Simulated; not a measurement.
This script for the interaction energy of a dimer with the counterpoise correction of H3NOSi, SMILES N[Si]O with the program through its Python package holds a mistake.

`dimer.py`:
```python
"""Binding of a H3NOSi dimer at a trial geometry."""

import dft as az

FIRST = [
    ("N", (-0.8283, 0.003, -0.2548)),
    ("Si", (0.6304, -0.6052, -0.6716)),
    ("O", (1.4819, -0.1858, 0.6496)),
    ("H", (-1.4844, -0.1158, -1.0062)),
    ("H", (-0.8069, 1.0542, -0.2073)),
    ("H", (1.0075, -0.1506, 1.4903)),
]
SECOND = [
    ("N", (4.206, 0.4627, 1.7028)),
    ("Si", (3.4281, 1.4287, 2.7674)),
    ("O", (2.4908, 0.3187, 3.4995)),
    ("H", (4.8015, 1.0086, 1.1057)),
    ("H", (3.5447, 0.0752, 0.9814)),
    ("H", (2.8395, -0.5794, 3.5698)),
]

def energy(atoms, ghosts=()):
    molecule = az.Crystal.molecule()
    for symbol, xyz in atoms:
        molecule = molecule.atom(symbol, xyz)
    calc = (
        molecule
        .basis(gaussian="def2-SVP")  # atom-centred Gaussian functions
        .correlation("MP2")  # correlation on top of the mean field
    )
    deck = calc.input()
    if ghosts:
        deck = deck.set(az.key.basis.gaussian.ghost_atoms, [{"symbol": s, "position_ang": list(xyz)} for s, xyz in ghosts])
    return az.Session.from_dict(deck).plan().execute().report["free_energy_ev"]


def main() -> None:
    # ghost atoms carry the functions of the partner
    both = energy(FIRST + SECOND)
    alone = energy(FIRST) + energy(SECOND)
    ghosted = energy(FIRST, SECOND) + energy(SECOND, FIRST)
    print(f"dimer {both:.6f} eV")
    print(f"interaction, uncorrected   {96.485332 * (both - alone):8.3f} kJ/mol")
    print(f"interaction, counterpoise  {96.485332 * (both - ghosted):8.3f} kJ/mol")
    print(f"basis-set superposition    {96.485332 * (alone - ghosted):8.3f} kJ/mol")


if __name__ == "__main__":
    main()
```

```console
$ python dimer.py
Traceback (most recent call last):
  File "dimer.py", line 49, in <module>
    main()
    ~~~~^^
  File "dimer.py", line 39, in main
    both = energy(FIRST + SECOND)
  File "dimer.py", line 28, in energy
    .basis(gaussian="def2-SVP")  # atom-centred Gaussian functions
     ^^^^^
AttributeError: 'Crystal' object has no attribute 'basis'
$ echo $?
1
```

Find the fault and give the corrected script.

The fault: settings are called on the crystal, without .calculation(). Mended:

```diff
--- before
+++ after
@@ -26,3 +26,3 @@
     calc = (
-        molecule
+        molecule.calculation()
         .basis(gaussian="def2-SVP")  # atom-centred Gaussian functions
```

The mended script runs so:

Output of `python dimer.py`:
```text
dimer -22871.613682 eV
interaction, uncorrected    -33.685 kJ/mol
interaction, counterpoise   -16.021 kJ/mol
basis-set superposition      17.664 kJ/mol
```

Notes:
- Total energies depend on the basis set; only differences at equal settings carry meaning.
- The dimer is a generated trial pose of unrelaxed monomers, not a minimum, so the figure is no binding energy, and the basis set is small.
- Wall time of the script: 6.6 s on 1 thread of Arm Neoverse V2, on a shared host, peak memory 0.3 GiB.

(Lines on the test bed's own set-up are left out of the output.)
